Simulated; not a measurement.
# SmAuSe3: one candidate of a structure search, part 2 of 3

Aim: relax a trial structure of SmAuSe3 and see where it ends.

DFT PBE, scalar-relativistic, plane waves, PAW; 4f electrons in the core of a trivalent norm-conserving potential. Earlier steps stand in the parts before.

### Step 4. A loose first relaxation

Input file input.yaml:

```yaml
crystal:
  lattice:
    - [4.75124762, 0.0, 0.0]
    - [0.0, 4.75124762, 0.0]
    - [0.0, 0.0, 4.75124762]
  atoms:
    - { symbol: Sm, position: [0.5, 0.5, 0.5] }
    - { symbol: Se, position: [0.5, 0.0, 0.0] }
    - { symbol: Se, position: [0.0, 0.5, 0.0] }
    - { symbol: Se, position: [0.0, 0.0, 0.5] }
    - { symbol: Au, position: [0.0, 0.0, 0.0] }
basis:
  ecutwfc: 690
kpoints:
  mp_grid: { grid: [4, 4, 4] }
hamiltonian:
  xc: pbe
  pseudopotentials:
    kind: paw
    paw: { Sm: "pseudopotentials/pbe/nc/lanthanide_3plus/Sm.nc.paw" }
scf:
  occupations: { method: gaussian, width: 0.1 }
  lower_state_search: "off"
output:
  forces: true
  stress: true
  eigenvalues: true
relax:
  adjacent_minimum: "off"
  f_tol: 0.04
  max_steps: 70
  cell: { stress_tol: 0.4 }
```

Run with:

```sh
$ dft run input.yaml --threads 1 --pin off --max-ram 2560MiB --backend cpu --events-out ev --progress --plain --runs-dir out
```

What it wrote:

```text
Warning: RAYON_NUM_THREADS=1 ignored (pool sized by the plan → 1); use --threads N
Sm: read from a norm-conserving record beside PAW files; such a site has no one-centre terms, and under a hybrid no exact exchange with its core (scaled_semilocal), whatever hamiltonian.pseudopotentials.frozen_core_exchange says
Engine: dft, aarch64-unknown-linux-gnu
Pseudopotentials: kind: paw
Pseudopotential: Sm, nc, valence charge 11, recommended cutoff 680.284656 eV (normal), <dir>
Pseudopotential: Se, paw, valence charge 16, recommended cutoff 420 eV (normal), Se.paw
Pseudopotential: Au, paw, valence charge 19, recommended cutoff 420 eV (normal), Au.paw
Functional definition: PBE
  parameter kappa = 0.804
  parameter beta = 0.06672455060314922
  exchange = pbe_x(kappa = kappa, mu = beta*pi^2/3)
  correlation = pbe_c(beta = beta)
Crystal: 5 atoms, lattice volume = 107.256 Å³
Basis set: ecut = 690 eV, 4385 PW (Γ), exchange–correlation on 90×90×90 points (8 copies of the dense FFT grid, shifted against one another)
Bands: 47, of which v1, the nominal top of the filled ones, is band 39 counted from 1 (38 counted from 0)
Symmetry: 48 space group operations
Space group: Pm-3m (ITA 221), of the structure as read, at distance tolerance 4.8e-5 Å
k-points: 10 of 64
Non-local potential: Sm, projectors of the file, l = 0: 2, l = 1: 2, l = 2: 2, l = 3: 1
Non-local potential: Se, projectors of the file, l = 0: 2, l = 1: 2, l = 2: 3, l = 3: 1
Non-local potential: Au, projectors of the file, l = 0: 3, l = 1: 2, l = 2: 2, l = 3: 1
PAW form: soft (Blöchl's): semilocal exchange-correlation on the pseudo side does not see the compensation charge
PAW one-centre angular grid: Se, 590 points (default); XC on 64 Gauss nodes
PAW one-centre angular grid: Au, 590 points (default); XC on 64 Gauss nodes
Initial density: superposition of atomic densities (chi_scale 0.1, normalization cell, long waves kept (reshape's long-wave potential 0.00 eV rms))
Initial wavefunctions: pseudopotential atomic-orbital guess
Functional: x = pbe(κ = 0.804, μ = 0.2195149727645171), c = pbe(β = 0.06672455060314922)
SCF iter   1: F=—  HF=-30655.286128 eV  |F-HF|=—  |Δ(HF+E_count)|=         —  Δρ=1.48e-1  dr2=6.59e1  ethr=3.10e-3  ⟨swp⟩=6.9  Hψ=1663  notcnv=0
preconditioner: auto → Kerker (q_TF=auto, 2.587 Å⁻¹)  [metal: Δε(μ)=0.044 eV  Ē_g=7.314 eV  σ=0.100 eV  W_gap=0.24  n_scr=26 (ndim 8)  ℏωp=20.3 eV  f_vac=0.000  D(μ)=3.90/eV (n_scr^D=26)]
SCF iter   2: F=—  HF=-30650.671785 eV  |F-HF|=—  |Δ(HF+E_count)|=    4.61e0  Δρ=7.37e-2  dr2=1.52e1  ethr=3.10e-3  ⟨swp⟩=3.0  Hψ=769  notcnv=0  defer=13
SCF iter   3: F=—  HF=-30648.423299 eV  |F-HF|=—  |Δ(HF+E_count)|=    2.25e0  Δρ=3.45e-2  dr2=4.30e0  ethr=3.10e-3  ⟨swp⟩=2.4  Hψ=709  notcnv=0  defer=14
SCF iter   4: F=—  HF=-30647.573198 eV  |F-HF|=—  |Δ(HF+E_count)|=   8.50e-1  Δρ=9.87e-3  dr2=1.61e-1  ethr=3.10e-3  ⟨swp⟩=2.4  Hψ=776  notcnv=0  defer=11
SCF iter   5: F=—  HF=-30647.525659 eV  |F-HF|=—  |Δ(HF+E_count)|=   4.75e-2  Δρ=3.11e-3  dr2=9.47e-3  ethr=2.06e-4  ⟨swp⟩=2.3  Hψ=942  notcnv=0  defer=11
SCF iter   6: F=—  HF=-30647.519150 eV  |F-HF|=—  |Δ(HF+E_count)|=   6.51e-3  Δρ=1.45e-3  dr2=3.07e-3  ethr=1.21e-5  ⟨swp⟩=2.9  Hψ=854  notcnv=0  defer=11
SCF iter   7: F=—  HF=-30647.518953 eV  |F-HF|=—  |Δ(HF+E_count)|=   1.97e-4  Δρ=5.74e-4  dr2=4.52e-4  ethr=3.93e-6  ⟨swp⟩=2.9  Hψ=878  notcnv=0  defer=11
SCF iter   8: F=—  HF=-30647.518975 eV  |F-HF|=—  |Δ(HF+E_count)|=   2.26e-5  Δρ=1.16e-4  dr2=2.12e-5  ethr=5.79e-7  ⟨swp⟩=2.0  Hψ=648  notcnv=0  defer=11
SCF iter   9: F=—  HF=-30647.518937 eV  |F-HF|=—  |Δ(HF+E_count)|=   3.82e-5  Δρ=3.40e-5  dr2=1.77e-6  ethr=2.71e-8  ⟨swp⟩=2.5  Hψ=660  notcnv=0  defer=11
SCF iter  10: F=—  HF=-30647.518938 eV  |F-HF|=—  |Δ(HF+E_count)|=   3.40e-7  Δρ=7.71e-6  dr2=1.03e-7  ethr=2.27e-9  ⟨swp⟩=2.3  Hψ=621  notcnv=0  defer=11
SCF iter  11: F=-30647.518938 eV  HF=-30647.518938 eV  |F-HF|=1.35e-10  |Δ(HF+E_count)|=   2.04e-8  Δρ=1.62e-6  dr2=3.83e-9  ethr=1.28e-10  ⟨swp⟩=11.0  Hψ=1939  notcnv=0
SCF 1 converged in 11 iterations: F = -30647.518938 eV  dr2 = 3.83e-9
relax step   1: F+E_penalty+E_count = -30647.51893755 eV  Δ(F+E_penalty+E_count) = +0.000e0 eV  max|allowed force component| = 1.191e-29 eV/Å  Δτ_max = 0.0000 Å  P = +20.640 GPa  Ω = 107.256 Å³  (11 SCF iters, dr2 threshold 1.00e-7 eV, accepted)
Crystal: 5 atoms, lattice volume = 123.720 Å³
Basis set: ecut = 690 eV, 5041 PW (Γ), exchange–correlation on 90×90×90 points (8 copies of the dense FFT grid, shifted against one another)
Initial density: handed on by an earlier stage of this run
Initial wavefunctions: those handed on with the density
iter 1 solved again at ethr=1.14e-3 eV; its pass at ethr=3.10e-3 eV (dr2=8.86e-1 eV) is discarded
SCF iter   1: F=—  HF=-30648.902822 eV  |F-HF|=—  |Δ(HF+E_count)|=         —  Δρ=1.46e-2  dr2=8.92e-1  ethr=1.14e-3  ⟨swp⟩=1.5  Hψ=2495  notcnv=0
preconditioner: auto → Resta (q_TF=auto, 2.526 Å⁻¹)  ε∞=5.9  [insulator: Δε(μ)=0.129 eV  Ē_g=8.512 eV  σ=0.100 eV  W_gap=0.54  n_scr=32 (ndim 8)  ℏωp=18.9 eV  f_vac=0.003  D(μ)=2.71/eV (n_scr^D=18)  ε∞_Penn≈5.9]
SCF iter   2: F=—  HF=-30648.702551 eV  |F-HF|=—  |Δ(HF+E_count)|=   2.00e-1  Δρ=6.12e-3  dr2=1.40e-1  ethr=1.14e-3  ⟨swp⟩=2.8  Hψ=716  notcnv=0
SCF iter   3: F=—  HF=-30648.664146 eV  |F-HF|=—  |Δ(HF+E_count)|=   3.84e-2  Δρ=2.34e-3  dr2=1.58e-2  ethr=1.79e-4  ⟨swp⟩=2.0  Hψ=616  notcnv=0  defer=8
SCF iter   4: F=—  HF=-30648.659950 eV  |F-HF|=—  |Δ(HF+E_count)|=   4.20e-3  Δρ=6.93e-4  dr2=6.07e-4  ethr=2.03e-5  ⟨swp⟩=2.1  Hψ=633  notcnv=0  defer=8
SCF iter   5: F=—  HF=-30648.659870 eV  |F-HF|=—  |Δ(HF+E_count)|=   7.99e-5  Δρ=2.23e-4  dr2=7.16e-5  ethr=7.79e-7  ⟨swp⟩=2.2  Hψ=831  notcnv=0  defer=8
SCF iter   6: F=—  HF=-30648.659798 eV  |F-HF|=—  |Δ(HF+E_count)|=   7.25e-5  Δρ=1.03e-4  dr2=1.22e-5  ethr=9.19e-8  ⟨swp⟩=2.7  Hψ=819  notcnv=0  defer=8
SCF iter   7: F=—  HF=-30648.659803 eV  |F-HF|=—  |Δ(HF+E_count)|=   4.81e-6  Δρ=1.69e-5  dr2=6.73e-7  ethr=1.57e-8  ⟨swp⟩=2.0  Hψ=773  notcnv=0  defer=8
SCF iter   8: F=-30648.659803 eV  HF=-30648.659803 eV  |F-HF|=4.48e-8  |Δ(HF+E_count)|=   2.50e-8  Δρ=4.70e-6  dr2=7.64e-8  ethr=6.41e-10  ⟨swp⟩=10.2  Hψ=1882  notcnv=0
SCF 2 converged in 8 iterations: F = -30648.659803 eV  dr2 = 7.64e-8
relax step   2: F+E_penalty+E_count = -30648.65980253 eV  Δ(F+E_penalty+E_count) = -1.141e0 eV  max|allowed force component| = 1.282e-29 eV/Å  Δτ_max = 0.0000 Å  P = +3.591 GPa  Ω = 123.720 Å³  energy of the carried Pulay correction = -2.386e-4 eV  (8 SCF iters, dr2 threshold 5.00e-7 eV, accepted)
Crystal: 5 atoms, lattice volume = 127.848 Å³
Basis set: ecut = 690 eV, 5257 PW (Γ), exchange–correlation on 90×90×90 points (8 copies of the dense FFT grid, shifted against one another)
iter 1 solved again at ethr=4.97e-5 eV; its pass at ethr=3.10e-3 eV (dr2=3.87e-2 eV) is discarded
SCF iter   1: F=—  HF=-30648.727241 eV  |F-HF|=—  |Δ(HF+E_count)|=         —  Δρ=3.08e-3  dr2=4.00e-2  ethr=4.97e-5  ⟨swp⟩=1.9  Hψ=2091  notcnv=0
preconditioner: auto → Resta (q_TF=auto, 2.513 Å⁻¹)  ε∞=6.5  [insulator: Δε(μ)=0.161 eV  Ē_g=7.889 eV  σ=0.100 eV  W_gap=0.73  n_scr=32 (ndim 8)  ℏωp=18.6 eV  f_vac=0.003  D(μ)=3.21/eV (n_scr^D=18)  ε∞_Penn≈6.5]
SCF iter   2: F=—  HF=-30648.718501 eV  |F-HF|=—  |Δ(HF+E_count)|=   8.74e-3  Δρ=1.21e-3  dr2=5.96e-3  ethr=4.97e-5  ⟨swp⟩=2.0  Hψ=572  notcnv=0
SCF iter   3: F=—  HF=-30648.716945 eV  |F-HF|=—  |Δ(HF+E_count)|=   1.56e-3  Δρ=4.70e-4  dr2=6.06e-4  ethr=7.64e-6  ⟨swp⟩=2.0  Hψ=587  notcnv=0
SCF iter   4: F=—  HF=-30648.716780 eV  |F-HF|=—  |Δ(HF+E_count)|=   1.65e-4  Δρ=1.27e-4  dr2=2.38e-5  ethr=7.77e-7  ⟨swp⟩=2.0  Hψ=835  notcnv=0
SCF iter   5: F=—  HF=-30648.716730 eV  |F-HF|=—  |Δ(HF+E_count)|=   5.02e-5  Δρ=3.86e-5  dr2=2.30e-6  ethr=3.05e-8  ⟨swp⟩=2.2  Hψ=827  notcnv=0
SCF iter   6: F=-30648.716730 eV  HF=-30648.716729 eV  |F-HF|=5.25e-8  |Δ(HF+E_count)|=   6.04e-7  Δρ=1.67e-5  dr2=3.08e-7  ethr=6.41e-10  ⟨swp⟩=7.4  Hψ=2044  notcnv=0
SCF 3 converged in 6 iterations: F = -30648.716730 eV  dr2 = 3.08e-7
relax step   3: F+E_penalty+E_count = -30648.71672955 eV  Δ(F+E_penalty+E_count) = -5.693e-2 eV  max|allowed force component| = 9.710e-30 eV/Å  Δτ_max = 0.0000 Å  P = +0.912 GPa  Ω = 127.848 Å³  energy of the carried Pulay correction = -2.932e-4 eV  (6 SCF iters, dr2 threshold 5.00e-7 eV, accepted)
Crystal: 5 atoms, lattice volume = 129.515 Å³
Basis set: ecut = 690 eV, 5377 PW (Γ), exchange–correlation on 90×90×90 points (8 copies of the dense FFT grid, shifted against one another)
iter 1 solved again at ethr=6.72e-6 eV; its pass at ethr=3.10e-3 eV (dr2=5.24e-3 eV) is discarded
SCF iter   1: F=—  HF=-30648.722810 eV  |F-HF|=—  |Δ(HF+E_count)|=         —  Δρ=1.21e-3  dr2=6.23e-3  ethr=6.72e-6  ⟨swp⟩=2.2  Hψ=2099  notcnv=0
preconditioner: auto → Resta (q_TF=auto, 2.507 Å⁻¹)  ε∞=6.7  [insulator: Δε(μ)=0.148 eV  Ē_g=7.741 eV  σ=0.100 eV  W_gap=0.68  n_scr=32 (ndim 8)  ℏωp=18.5 eV  f_vac=0.003  D(μ)=3.40/eV (n_scr^D=26)  ε∞_Penn≈6.7]
SCF iter   2: F=—  HF=-30648.721482 eV  |F-HF|=—  |Δ(HF+E_count)|=   1.33e-3  Δρ=4.62e-4  dr2=8.78e-4  ethr=6.72e-6  ⟨swp⟩=2.0  Hψ=577  notcnv=0
SCF iter   3: F=—  HF=-30648.721256 eV  |F-HF|=—  |Δ(HF+E_count)|=   2.25e-4  Δρ=1.87e-4  dr2=1.03e-4  ethr=1.13e-6  ⟨swp⟩=2.0  Hψ=589  notcnv=0
SCF iter   4: F=—  HF=-30648.721177 eV  |F-HF|=—  |Δ(HF+E_count)|=   7.92e-5  Δρ=5.10e-5  dr2=3.89e-6  ethr=1.32e-7  ⟨swp⟩=2.2  Hψ=821  notcnv=0
SCF iter   5: F=-30648.721176 eV  HF=-30648.721176 eV  |F-HF|=3.32e-7  |Δ(HF+E_count)|=   6.03e-7  Δρ=1.61e-5  dr2=4.07e-7  ethr=6.41e-10  ⟨swp⟩=7.9  Hψ=2020  notcnv=0
SCF 4 converged in 5 iterations: F = -30648.721176 eV  dr2 = 4.07e-7
relax step   4: F+E_penalty+E_count = -30648.72117606 eV  Δ(F+E_penalty+E_count) = -4.447e-3 eV  max|allowed force component| = 2.824e-29 eV/Å  Δτ_max = 0.0000 Å  P = -0.041 GPa  Ω = 129.515 Å³  energy of the carried Pulay correction = -3.147e-4 eV  (5 SCF iters, dr2 threshold 5.00e-7 eV, accepted)
Initial wavefunctions: pseudopotential atomic-orbital guess (no wavefunctions were taken with the density)
iter 1 solved again at ethr=6.73e-8 eV; its pass at ethr=3.10e-3 eV (dr2=5.25e-5 eV) is discarded
SCF iter   1: F=—  HF=-30648.712285 eV  |F-HF|=—  |Δ(HF+E_count)|=         —  Δρ=1.01e-3  dr2=2.18e-5  ethr=6.73e-8  ⟨swp⟩=4.6  Hψ=2967  notcnv=0
preconditioner: auto → Resta (q_TF=auto, 2.507 Å⁻¹)  ε∞=6.7  [insulator: Δε(μ)=0.138 eV  Ē_g=7.701 eV  σ=0.100 eV  W_gap=0.64  n_scr=32 (ndim 8)  ℏωp=18.5 eV  f_vac=0.003  D(μ)=3.52/eV (n_scr^D=26)  ε∞_Penn≈6.7]
SCF iter   2: F=—  HF=-30648.720683 eV  |F-HF|=—  |Δ(HF+E_count)|=   8.40e-3  Δρ=5.09e-4  dr2=5.38e-6  ethr=2.80e-8  ⟨swp⟩=2.0  Hψ=621  notcnv=0
SCF iter   3: F=—  HF=-30648.723427 eV  |F-HF|=—  |Δ(HF+E_count)|=   2.74e-3  Δρ=5.06e-5  dr2=1.72e-7  ethr=6.90e-9  ⟨swp⟩=2.0  Hψ=657  notcnv=0
SCF iter   4: F=—  HF=-30648.723453 eV  |F-HF|=—  |Δ(HF+E_count)|=   2.65e-5  Δρ=4.32e-6  dr2=1.23e-8  ethr=2.21e-10  ⟨swp⟩=2.9  Hψ=840  notcnv=0
SCF iter   5: F=—  HF=-30648.723453 eV  |F-HF|=—  |Δ(HF+E_count)|=   7.02e-8  Δρ=1.96e-6  dr2=4.28e-9  ethr=4.10e-12  ⟨swp⟩=6.2  Hψ=1824  notcnv=0
SCF iter   6: F=-30648.723453 eV  HF=-30648.723453 eV  |F-HF|=1.53e-10  |Δ(HF+E_count)|=   9.63e-9  Δρ=8.89e-7  dr2=1.09e-9  ethr=4.10e-12  ⟨swp⟩=4.1  Hψ=1452  notcnv=0
SCF 5 converged in 6 iterations: F = -30648.723453 eV  dr2 = 1.09e-9
relax step   5: F+E_penalty+E_count = -30648.72345349 eV  Δ(F+E_penalty+E_count) = -2.277e-3 eV  max|allowed force component| = 2.277e-29 eV/Å  Δτ_max = 0.0000 Å  P = +0.000 GPa  Ω = 129.515 Å³  stress off target by 4.52e-4 GPa  SCF on the basis re-selected at this cell (its energy is not comparable with the rows above)  (6 SCF iters)
basis re-selected at this cell: Δ(F+E_penalty+E_count) = -2.277e-3 eV, ΔP = +0.042 GPa vs the last step (what re-selecting the basis moved, of the pressure what is left beyond the Pulay correction that the steps carried, after the strain that the cell walked since its last selection, with what the two solves' SCF thresholds leave and, on support functions, any second-order correction that the steps lacked; it is no measure of the basis error at this ecutwfc). This SCF's stress stands 4.52e-4 GPa from its target on what of the cell is left free (relax.cell.stress_tol is 4.00e-1 GPa) and its largest allowed force component is 2.28e-29 eV/Å (relax.f_tol is 4.00e-2 eV/Å): within both
SCF converged after 6 iterations
Free energy (F): -30648.723453 eV
Harris-Foulkes:  -30648.723453 eV  (|F-HF|=1.53e-10)
Internal energy: -30648.705832 eV  (E = F + TS)
E sigma→0 (E₀):  -30648.714643 eV
Entropy (-TS):   -0.017622 eV (-3.524 meV/atom)
Fermi energy:    10.636778 eV
--- Per-component energies (eV) ---
  E_band       = -1569.495770
  E_kinetic    = 1212.848268
  E_local      = -11374.328275  (includes V_loc(G=0)·N_el)
  E_nonlocal   = -1679.993866
  E_hartree    = 5366.241384
  E_xc         = -810.864404
  E_vxc        = -754.783047  (∫ρ·V_xc dr)
  E_paw        = -15440.994117  (= ΣΔE_a)
  E_vpaw       = 294.278315  (= ΣTr[D̂ρ^β])
  E_aug_tail   = -0.000130  (compensation charges beyond the density's cutoff)
  E_ewald      = -7921.614691
  E_smearing   = -0.017622  (= −TS)
  E_closure    = 0.000000  (closes the sum)
  Σ components = -30648.723453   (vs F -30648.723453, Δ=0.00e0)
--- Forces (eV/Å), atoms counted from 1 ---
  atom   1  Sm     0.00000000     0.00000000     0.00000000
  atom   2  Se     0.00000000     0.00000000    -0.00000000
  atom   3  Se    -0.00000000    -0.00000000    -0.00000000
  atom   4  Se    -0.00000000     0.00000000    -0.00000000
  atom   5  Au    -0.00000000     0.00000000    -0.00000000
  max |Σ_I F_I| component: 3.34e-29 eV/Å
--- Stress (GPa, compression-positive) ---
        0.000452       0.000000       0.000000
        0.000000       0.000452      -0.000000
        0.000000      -0.000000       0.000452
  P = ⅓ Tr σ = 0.0005 GPa (0.005 kbar)
--- Band table (eV; the first three rows and the last of 10) ---
  k-point 0: bands = ["-96.0685", "-47.5198", "-47.5198", "-47.5198", "-37.2406", "-37.2398", "-37.2398", "-37.1832", "-37.1832", "-37.1832", "-37.1810", "-37.1810", "-37.1810", "-37.0304", "-37.0304", "-37.0304", "-37.0297", "-37.0297", "-37.0287", "-32.7937", "-11.9740", "-11.9740", "-11.9740", "-3.7116", "-2.2321", "-2.2321", "5.3194", "5.3194", "5.3194", "5.8497", "5.8497", "5.8497", "6.2792", "6.2792", "8.9189", "8.9189", "8.9189", "9.5791", "9.5791", "9.5791", "9.9303", "10.9825", "10.9825", "11.5641", "11.5641", "11.5641", "11.9855"]
  k-point 1: bands = ["-96.0685", "-47.5201", "-47.5198", "-47.5198", "-37.2404", "-37.2398", "-37.2391", "-37.1832", "-37.1829", "-37.1829", "-37.1813", "-37.1813", "-37.1810", "-37.0304", "-37.0304", "-37.0304", "-37.0297", "-37.0296", "-37.0288", "-32.7936", "-11.9815", "-11.9733", "-11.9733", "-3.5043", "-2.2757", "-2.2171", "4.1794", "5.0910", "5.0910", "5.3265", "6.0384", "6.0384", "6.2913", "7.1276", "8.2281", "8.6615", "8.8501", "8.8501", "9.4199", "9.4199", "11.2284", "11.5669", "11.6089", "12.0391", "12.3408", "12.3408", "13.8707"]
  k-point 2: bands = ["-96.0685", "-47.5204", "-47.5198", "-47.5198", "-37.2403", "-37.2398", "-37.2383", "-37.1832", "-37.1821", "-37.1821", "-37.1820", "-37.1820", "-37.1810", "-37.0304", "-37.0304", "-37.0304", "-37.0297", "-37.0294", "-37.0290", "-32.7935", "-11.9890", "-11.9726", "-11.9726", "-3.2336", "-2.3757", "-2.2018", "3.3484", "4.9413", "4.9413", "5.3337", "6.1297", "6.1297", "6.3072", "7.0539", "7.7815", "8.3577", "9.0310", "9.0310", "9.0954", "9.0954", "11.5698", "11.8575", "12.8987", "13.2506", "13.2506", "14.0459", "14.5355"]
  k-point 9: bands = ["-96.0685", "-47.5204", "-47.5204", "-47.5204", "-37.2383", "-37.2383", "-37.2383", "-37.1822", "-37.1822", "-37.1822", "-37.1819", "-37.1819", "-37.1819", "-37.0307", "-37.0302", "-37.0302", "-37.0294", "-37.0294", "-37.0294", "-32.7931", "-11.9833", "-11.9833", "-11.9833", "-2.2882", "-2.2882", "-2.2882", "2.6197", "3.5398", "3.5398", "4.4101", "4.4101", "4.4101", "8.0029", "8.0029", "8.0029", "10.3670", "10.3670", "10.3670", "11.4080", "11.7242", "11.7242", "11.7242", "12.2198", "12.2198", "13.2463", "13.2463", "16.0015"]
--- Relaxed structure (4 steps of the walk, 4 accepted, 1 SCFs on fresh bases) ---
  F+E_penalty+E_count = -30648.72345349 eV   max|allowed force component| = 2.277e-29 eV/Å   (the final SCF, on the basis selected at the relaxed cell)
  cell:  # Å, volume = 129.5148 Å³
    - [5.059487013498564, -1.2789378536946477e-34, -2.7604995869550378e-33]
    - [3.85687533133798e-34, 5.059487013498564, 2.5679065925163143e-34]
    - [-2.7604995869550378e-33, 2.5679065925163143e-34, 5.059487013498564]
  atoms:
    - { symbol: Sm, position: [0.49999999999999994, 0.49999999999999994, 0.49999999999999994] }
    - { symbol: Se, position: [0.49999999999999994, 8.61373992506986e-36, 1.0978295982916422e-36] }
    - { symbol: Se, position: [-2.989474444579231e-35, 0.49999999999999994, -1.0133811676538355e-36] }
    - { symbol: Se, position: [-2.693904937346726e-35, 5.6580448527296656e-36, 0.49999999999999994] }
    - { symbol: Au, position: [-3.1161470905354983e-35, 7.347013465493735e-36, 2.5334529191653017e-37] }
```

It took 67 s on 1 thread of Arm Neoverse N1, shared host; peak memory 0.48 GiB.

The steps of the relaxation:

```
step  E - E(step 1) (eV/cell)  largest force component (eV/Å)  pressure (GPa)  volume (Å³)
   1                   0.0000                          0.0000           20.64       107.26
   2                  -1.1409                          0.0000            3.59       123.72
   3                  -1.1978                          0.0000            0.91       127.85
   4                  -1.2022                          0.0000           -0.04       129.51
   5                  -1.2045                          0.0000            0.00       129.51
```

Step 1 is the start. Step 5 repeats the geometry before it on a plane-wave basis chosen anew for that cell, so its energy need not be comparable with the rows above.

|  | before | after | change |
| --- | --- | --- | --- |
| a (Å) | 4.751 | 5.059 | +6.5 % |
| b (Å) | 4.751 | 5.059 | +6.5 % |
| c (Å) | 4.751 | 5.059 | +6.5 % |
| volume (Å³/atom) | 21.45 | 25.90 | +20.8 % |
| shortest distance (Å) | 2.376 | 2.530 | +6.5 % |
| space group (0.01 Å) | Pm-3m | Pm-3m | same |

The run keeps the 48 symmetry operations of the start, so it could not have lowered the symmetry.

### Step 5. Spin check on a coarse mesh

input.yaml: that of step 4 with these lines changed.

```diff
@@ -2,5 +2,5 @@
   lattice:
-    - [4.75124762, 0.0, 0.0]
-    - [0.0, 4.75124762, 0.0]
-    - [0.0, 0.0, 4.75124762]
+    - [5.0594870135, 0.0, 0.0]
+    - [0.0, 5.0594870135, 0.0]
+    - [0.0, 0.0, 5.0594870135]
   atoms:
@@ -10,3 +10,3 @@
     - { symbol: Se, position: [0.0, 0.0, 0.5] }
-    - { symbol: Au, position: [0.0, 0.0, 0.0] }
+    - { symbol: Au, position: [0.0, 0.0, 0.0], spin: 1.0 }
 basis:
@@ -27,6 +27,4 @@
   eigenvalues: true
-relax:
-  adjacent_minimum: "off"
-  f_tol: 0.04
-  max_steps: 70
-  cell: { stress_tol: 0.4 }
+  populations: true
+magnetization:
+  spin_polarized: true
```

Run with:

```sh
$ dft run input.yaml --threads 1 --pin off --max-ram 2560MiB --backend cpu --events-out ev --progress --plain --runs-dir out
```

What it wrote, cut to the lines that bear on the results:

```text
[...]
SCF converged after 15 iterations
Magnetization: 0.0000 μB (39.0000 up, 39.0000 down)
Absolute magnetization: 0.0000 μB (∫|ρ↑−ρ↓|, with the PAW one-centre terms)
Spin contamination: 0.0000 ħ² per cell (⟨S²⟩ above its minimum at these occupations)
[...]
        0.000000       0.000462       0.000000
        0.000000       0.000000       0.000462
  P = ⅓ Tr σ = 0.0005 GPa (0.005 kbar)
--- Band table (eV; the first three rows and the last of 20) ---
[...]
--- Löwdin populations: 5 sites ---
  site symbol       q [e]    m [muB]
     0     Sm     10.0572    -0.0000
     1     Se     16.4776     0.0000
     2     Se     16.4776     0.0000
     3     Se     16.4776     0.0000
     4     Au     18.2487     0.0000
  spilling = 0.003349 (of n_electrons = 78.000000)
```

It took 51 s on 1 thread of Arm Neoverse N1, shared host; peak memory 0.6 GiB.

Site by site:

```csv
atom,Löwdin electrons
Sm1,10.06
Se2,16.48
Se3,16.48
Se4,16.48
Au5,18.25
```

The Löwdin counts miss 0.26 of the 78 electrons, which the atomic orbitals do not span, so they are no charges.

The same cell is solved with trial moments on Au. The largest site moment that stays is 0.00 μB and the cell's total 0.00 μB. The workflow keeps spin only above 0.25 μB on a site, so the next run goes without spin.

(Part 2 of 3 ends here.)
